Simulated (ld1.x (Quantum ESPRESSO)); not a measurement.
**Pseudopotential generation for fluorine: PAW, PBEsol**

Task: generate the file, and judge it by its errors in other configurations, its logarithmic derivatives, its ghosts and its cutoff.

The numbers are computed with ld1.x (Quantum ESPRESSO) 7.5 (PBEsol, scalar-relativistic, spin-unpolarised reference atom).

## (1) The atom and the settings

The settings as typed:

- element: fluorine (F, Z = 9)
- type: PAW
- frozen core: [He]
- valence charge: 7
- reference configuration: 2s2 2p5
- partial waves: 2s (bound): rcut 0.40, rcutus 0.55 bohr; 2s channel at -1.6 Ry: rcut 0.40, rcutus 0.55 bohr; 2p (bound): rcut 1.40, rcutus 1.80 bohr; 2p channel at 1.55 Ry: rcut 1.40, rcutus 1.80 bohr; 3d channel at -0.15 Ry: rcut 1.40, rcutus 1.60 bohr; 3d channel at 0.45 Ry: rcut 1.40, rcutus 1.60 bohr
- local potential: all-electron potential smoothed inside 1.05 bohr (lloc = -1)
- core correction: Bessel-smoothed model core inside 0.35 bohr
- augmentation charge: BESSEL, radius 0.35 bohr

An earlier all-electron run gives the scale for the radii.

All-electron outer shells of the reference configuration (PBEsol, scalar-relativistic, ld1.x):

| shell | level (eV) | outermost node (bohr) | outermost maximum (bohr) |
| --- | --- | --- | --- |
| 1s | -661.16 | – | 0.11 |
| 2s | -29.72 | 0.24 | 0.76 |
| 2p | -11.05 | – | 0.71 |

## (2) Generation

File F.in:

```
 &input
   title='F', zed=9., rel=1, dft='PBESOL', iswitch=3,
   config='[He] 2s2 2p5 3d-2',
   nld=3, rlderiv=1.95, eminld=-4.0, emaxld=5.0, deld=0.02
 /
 &inputp
   pseudotype=3, lpaw=.true., tm=.true., lloc=-1, rcloc=1.05,
   nlcc=.true., new_core_ps=.true., rcore=0.35,
   which_augfun='BESSEL', rmatch_augfun=0.35,
   file_pseudopw='F.UPF', file_wfcaegen='ae.wfc', file_wfcncgen='nc.wfc', file_beta='beta', file_chi='chi', file_wfcusgen='us.wfc'
 /
6
2S  1  0   2.00   0.00  0.40  0.55  0.0
2S  1  0   0.00  -1.60  0.40  0.55  0.0
2P  2  1   5.00   0.00  1.40  1.80  0.0
2P  2  1   0.00   1.55  1.40  1.80  0.0
3D  3  2  -2.00  -0.15  1.40  1.60  0.0
3D  3  2  -2.00   0.45  1.40  1.60  0.0
 &test
   configts(1)='2s2 2p5'
 /
```

The run is started by

```bash
$ ld1.x < F.in > F.out
```

The output, F.out (without the banner and most projector matrices):

```text
     Program LD1 v.7.5
     --------------------------- All-electron run ----------------------------

     F
     scalar relativistic calculation

     atomic number is  9.00
     dft =PBESOL   lsd =0 sic =0 latt =0  beta=0.20 tr2=1.0E-14
     Exchange-correlation= PBESOL
                           (   1   4  10   8   0   0   0)
     mesh =1105 r(mesh) =  99.76081 a.u. xmin = -7.00 dx = 0.01250
     1 Ry =  13.60569312 eV, c = 137.03599908

     n l     nl                  e(Ry)          e(Ha)          e(eV)
     1 0     1S 1( 2.00)       -48.5945       -24.2973      -661.1624
     2 0     2S 1( 2.00)        -2.1844        -1.0922       -29.7204
     2 1     2P 1( 5.00)        -0.8123        -0.4061       -11.0517

     final scf error:  4.9E-15 reached in  22 iterations

     Etot =    -198.896219 Ry,     -99.448109 Ha,   -2706.120913 eV

     Ekin =     198.653027 Ry,      99.326514 Ha,    2702.812129 eV
     Encl =    -476.966171 Ry,    -238.483086 Ha,   -6489.455357 eV
     Eh   =      99.223089 Ry,      49.611545 Ha,    1349.998902 eV
     Exc  =     -19.806164 Ry,      -9.903082 Ha,    -269.476588 eV

     normalization and overlap integrals

     s(1S/1S) =  1.000000  <r> =   0.1767  <r2> =    0.0421  r(max) =   0.1139
     s(2S/2S) =  1.000000  <r> =   1.0060  <r2> =    1.2343  r(max) =   0.7617
     s(2P/2P) =  1.000000  <r> =   1.1047  <r2> =    1.6352  r(max) =   0.7066

     ------------------------ End of All-electron run ------------------------

     --------------------- Generating PAW atomic setup --------------------

      Generating local potential from pseudized AE potential:
      Matching radius rcloc =   1.0500

      Local pseudo, rcloc= 1.054 Estimated cut-off energy=    22.20 Ry

      Computing core charge for nlcc:

       r > 0.35 : true rho core
      Core charge pseudized with two Bessel functions
      Integrated core pseudo-charge :   1.10
      Wfc-us  2S rcutus= 0.550  Estimated cut-off energy=   135.07 Ry
      Wfc-us  2S rcutus= 0.550  Estimated cut-off energy=   135.77 Ry
      Wfc-us  2P rcutus= 1.782  Estimated cut-off energy=    25.43 Ry
      Wfc-us  2P rcutus= 1.782  Estimated cut-off energy=    51.07 Ry
      Wfc-us  3D rcutus= 1.612  Estimated cut-off energy=    38.70 Ry
      Wfc-us  3D rcutus= 1.612  Estimated cut-off energy=    39.19 Ry

     Required augmentation: BESSEL   radius:    0.350000
     Suggested rho cutoff for augmentation: 806.30 Ry

     Estimated PAW energy =  -58.468210 Ryd

     The PAW screened D coefficients
     0.48046     0.68209     0.00000     0.00000     0.00000     0.00000
     0.68209     0.96706     0.00000     0.00000     0.00000     0.00000
     0.00000     0.00000    -0.93671    -0.25686     0.00000     0.00000
     0.00000     0.00000    -0.25686    -2.72159     0.00000     0.00000
     0.00000     0.00000     0.00000     0.00000    -0.00747    -0.00844
     0.00000     0.00000     0.00000     0.00000    -0.00844    -0.00914

     The PAW descreened D coefficients (US)
     1.59179     2.19476     0.00000     0.00000     0.00000     0.00000
     2.19476     3.02623     0.00000     0.00000     0.00000     0.00000
     0.00000     0.00000    10.07545    -1.13957     0.00000     0.00000
     0.00000     0.00000    -1.13957   -13.29531     0.00000     0.00000
     0.00000     0.00000     0.00000     0.00000    -0.02748    -0.01968
     0.00000     0.00000     0.00000     0.00000    -0.01968    -0.01065

     ------------------- End of pseudopotential generation -------------------

     [... the all-electron block is printed once more ...]


     Computing logarithmic derivative in   1.95726
     Computing logarithmic derivative in   1.95726
     Computing the partial wave expansion
     R is outside the sphere for l=    0 j= 0.00
     R is outside the sphere for l=    0 j= 0.00
     R is outside the sphere for l=    1 j= 0.00
     R is outside the sphere for l=    1 j= 0.00
     R is outside the sphere for l=    2 j= 0.00
     R is outside the sphere for l=    2 j= 0.00

     ---------------------- Testing the pseudopotential ----------------------

     F
     scalar relativistic calculation

     atomic number is  9.00   valence charge is  7.00
     dft = SLA  PW   PSX  PSC   lsd =0 sic =0 latt =0  beta=0.20 tr2=1.0E-14
     mesh =1105 r(mesh) =  99.76081 xmin = -7.00 dx = 0.01250

     n l     nl             e AE (Ry)        e PS (Ry)    De AE-PS (Ry)
     1 0     2S   1( 2.00)       -2.18441       -2.18443        0.00002
     2 1     2P   1( 5.00)       -0.81228       -0.81228       -0.00000

     eps = 1.7E-16  iter =  6

     Etot =    -198.896219 Ry,     -99.448109 Ha,   -2706.120913 eV
     Etotps =   -58.468237 Ry,     -29.234119 Ha,    -795.500892 eV

     Ekin =      50.294556 Ry,      25.147278 Ha,     684.292300 eV
     Encl =    -131.371508 Ry,     -65.685754 Ha,   -1787.400419 eV
     Ehrt =      42.414875 Ry,      21.207438 Ha,     577.083775 eV
     Ecxc =     -19.806161 Ry,      -9.903080 Ha,    -269.476548 eV
     (Ecc =      -3.485674 Ry,      -1.742837 Ha,     -47.425011 eV)

     ---------------------- End of pseudopotential test ----------------------
```

Run time: 0.9 s. Hardware: 1 thread, shared host. This counts the later configuration tests of the new file too.

All-electron and pseudo partial waves u(r) = r·R(r), from the program's wave files:

| r (bohr) | 2p AE | 2p PS |
| --- | --- | --- |
| 0.090 | 0.1169 | 0.0120 |
| 0.180 | 0.3265 | 0.0469 |
| 0.270 | 0.5258 | 0.1022 |
| 0.360 | 0.6832 | 0.1738 |
| 0.450 | 0.7941 | 0.2562 |
| 0.540 | 0.8629 | 0.3437 |
| 0.630 | 0.8971 | 0.4302 |
| 0.720 | 0.9049 | 0.5101 |
| 0.810 | 0.8936 | 0.5785 |
| 0.900 | 0.8690 | 0.6320 |
| 0.990 | 0.8356 | 0.6684 |
| 1.080 | 0.7968 | 0.6871 |
| 1.170 | 0.7550 | 0.6891 |
| 1.260 | 0.7118 | 0.6765 |
| 1.350 | 0.6685 | 0.6524 |
| 1.440 | 0.6260 | 0.6201 |
| 1.530 | 0.5846 | 0.5833 |
| 1.620 | 0.5450 | 0.5449 |
| 1.710 | 0.5071 | 0.5071 |
| 1.800 | 0.4713 | 0.4713 |
| 1.890 | 0.4374 | 0.4374 |
| 1.980 | 0.4057 | 0.4057 |
| 2.070 | 0.3759 | 0.3759 |
| 2.160 | 0.3481 | 0.3481 |
| 2.250 | 0.3221 | 0.3221 |
| 2.340 | 0.2980 | 0.2980 |

## (3) Testing the new file in other configurations

File F.test.in:

```
 &input
   title='F', zed=9., rel=1, dft='PBESOL', iswitch=2,
   config='[He] 2s2 2p5 3d-2'
 /
 &test
   file_pseudo='F.UPF', nconf=8,
   configts(1)='2s2 2p5',
   configts(2)='2s2 2p4',
   configts(3)='2s2 2p3',
   configts(4)='2s2 2p2',
   configts(5)='2s1 2p5',
   configts(6)='2s2 2p4.5',
   configts(7)='2s2 2p1',
   configts(8)='2s1 2p6'
 /
```

The run is started by

```bash
$ ld1.x < F.test.in > F.test.out
```

F.test.out, the pseudopotential blocks, cut to the lines that bear on the results:

```text
     ---------------------- Testing the pseudopotential ----------------------

     F
     scalar relativistic calculation

     atomic number is  9.00   valence charge is  7.00
     dft =SLA  PW   PSX  PSC   lsd =0 sic =0 latt =0  beta=0.20 tr2=1.0E-14
     mesh =1105 r(mesh) =  99.76081 xmin = -7.00 dx = 0.01250

     n l     nl             e AE (Ry)        e PS (Ry)    De AE-PS (Ry)
     1 0     2S   1( 2.00)       -2.18441       -2.18443        0.00002
     2 1     2P   1( 5.00)       -0.81228       -0.81228       -0.00000

     eps = 1.8E-16  iter =  6

     Etot =    -198.896219 Ry,     -99.448109 Ha,   -2706.120914 eV
     Etotps =   -58.468237 Ry,     -29.234119 Ha,    -795.500892 eV

     Ekin =      50.294556 Ry,      25.147278 Ha,     684.292300 eV
     Encl =    -131.371508 Ry,     -65.685754 Ha,   -1787.400419 eV
     Ehrt =      42.414875 Ry,      21.207438 Ha,     577.083775 eV
     Ecxc =     -19.806161 Ry,      -9.903080 Ha,    -269.476548 eV
     (Ecc =      -3.485674 Ry,      -1.742837 Ha,     -47.425011 eV)

     ---------------------- End of pseudopotential test ----------------------

     ---------------------- Testing the pseudopotential ----------------------

     F
     [...]
     n l     nl             e AE (Ry)        e PS (Ry)    De AE-PS (Ry)
     1 0     2S   1( 2.00)       -3.46782       -3.46045       -0.00737  !
     2 1     2P   1( 4.00)       -2.07413       -2.05373       -0.02040  !

     eps = 3.0E-15  iter = 17

     Etot =    -197.476466 Ry,     -98.738233 Ha,   -2686.804198 eV
     Etotps =   -57.055711 Ry,     -28.527856 Ha,    -776.282500 eV
     dEtot_ae =       1.419752 Ry
     dEtot_ps =       1.412526 Ry,   Delta E=       0.007227 Ry

     [...]
     ---------------------- End of pseudopotential test ----------------------
```

6 tests gave no usable energy difference (2s2 2p3; 2s2 2p2; 2s1 2p5; 2s2 2p4.5; others); the test run stopped with "negative rho".

Excitation and ionisation energies from 2s2 2p5, with the error of the potential.

```csv
valence configuration,charge,ΔE all-electron (eV),error AE − PS (meV)
2s2 2p4,+1,19.317,+98
```

## (4) Scattering by logarithmic derivatives

Taken from the files of the generation run. The phase is arctan(r·u′/u) with u = r·R, unwrapped, with energies in Ry. A pole is an energy at which the radial function vanishes at the test radius. The pseudo phase is shifted by a multiple of π to meet the all-electron one at the reference energy. Levels narrower than the energy grid can be missing from the poles. The last column is the largest difference on the grid between −1 and +1 Ry.

| channel | radius (bohr) | reference (Ry) | poles AE | poles PS | window around the reference with phases within 0.05 rad (Ry) | largest difference near zero (rad) |
| --- | --- | --- | --- | --- | --- | --- |
| s | 1.96 | -2.18 | -1.83 | -1.83 | the whole range | 0.000 |
| p | 1.96 | -0.81 | -0.36 | -0.37, 4.93 | below 2.5 | 0.004 |
| d | 1.96 | -0.15 | none | none | the whole range | 0.000 |

Phases (rad) along the scan:

| E (Ry) | p AE | p PS | d AE | d PS |
| --- | --- | --- | --- | --- |
| -4.00 | 1.305 | 1.297 | 1.348 | 1.348 |
| -3.52 | 1.284 | 1.275 | 1.337 | 1.337 |
| -3.04 | 1.255 | 1.246 | 1.325 | 1.325 |
| -2.56 | 1.214 | 1.204 | 1.311 | 1.311 |
| -2.08 | 1.144 | 1.133 | 1.294 | 1.294 |
| -1.60 | 0.988 | 0.976 | 1.274 | 1.274 |
| -1.12 | 0.264 | 0.251 | 1.249 | 1.249 |
| -0.64 | -1.347 | -1.348 | 1.217 | 1.217 |
| -0.16 | -1.655 | -1.659 | 1.175 | 1.175 |
| 0.32 | -1.778 | -1.782 | 1.117 | 1.117 |
| 0.80 | -1.870 | -1.872 | 1.032 | 1.032 |
| 1.28 | -1.968 | -1.968 | 0.896 | 0.896 |
| 1.76 | -2.100 | -2.100 | 0.653 | 0.653 |
| 2.24 | -2.315 | -2.331 | 0.194 | 0.194 |
| 2.72 | -2.715 | -2.832 | -0.457 | -0.457 |
| 3.20 | -3.362 | -3.684 | -0.937 | -0.937 |
| 3.68 | -3.921 | -4.244 | -1.194 | -1.194 |
| 4.16 | -4.224 | -4.501 | -1.339 | -1.339 |
| 4.64 | -4.389 | -4.646 | -1.432 | -1.431 |

## (5) Plane-wave convergence, by spherical Bessel functions

A separate test, outside the generator: the pseudo-atom's Hamiltonian at the reference potential is diagonalised in spherical Bessel functions j_l(qr) that vanish at 20 bohr, with q² up to the cutoff.

All-electron valence levels (Ry): 2s -2.1844, 2p -0.8123. The lowest levels of each channel (Ry) by cutoff; the last column sums, over occupied levels, occupation times the distance from the level at 400 Ry. A positive value at high cutoff is not a bound level.

| cutoff (Ry) | s #1 | p #1 | d #1 | f #1 | Σ f·Δε (mRy) |
| --- | --- | --- | --- | --- | --- |
| 8 | -1.6832 | -0.6685 | 0.0807 | 0.1213 | 1721.2 |
| 21 | -1.7357 | -0.8104 | 0.0807 | 0.1213 | 907.0 |
| 45 | -1.9572 | -0.8123 | 0.0807 | 0.1213 | 454.5 |
| 80 | -2.1380 | -0.8123 | 0.0807 | 0.1213 | 92.7 |
| 120 | -2.1805 | -0.8123 | 0.0807 | 0.1213 | 7.7 |
| 140 | -2.1834 | -0.8123 | 0.0807 | 0.1213 | 1.9 |
| 200 | -2.1839 | -0.8123 | 0.0807 | 0.1213 | 0.9 |
| 260 | -2.1843 | -0.8123 | 0.0807 | 0.1213 | 0.2 |
| 400 | -2.1844 | -0.8123 | 0.0807 | 0.1213 | 0.0 |

The sum stays within 10 mRy from 120 Ry and within 1 mRy from 200 Ry. The sum leaves out empty levels, which can need more. Ghost test: no level below the all-electron spectrum of its channel (s, p, d, f tested).

## (6) Outcome

| quantity | value |
| --- | --- |
| cutoffs for 10 and 1 mRy, occupied levels | 120 Ry and 200 Ry |
| bound ghosts | none found |
| largest test error (AE − PS) | +98 meV, for 2s2 2p4 (6 tests unsolved) |
| largest phase difference near zero energy, channels read | 0.004 rad |
| lowest eigenvalue of the overlap (Bessel basis) | 0.028 (d) |

**Reading.** The worst unpolarised test, 2s2 2p4, is off by 98 meV on 19.3 eV; by total energies transferability rates as fair where solved. The test run broke off, so later configurations gave nothing; the verdict rests on few tests. The potential is hard: the looser tolerance needs 120 Ry. The slowest occupied level is 2s: taken alone it needs 140 Ry to come within 1 mRy, against 25 Ry for 2p. No bound ghost shows below the valence levels. Near zero energy the phases of the channels with partial waves agree within 0.004 rad.
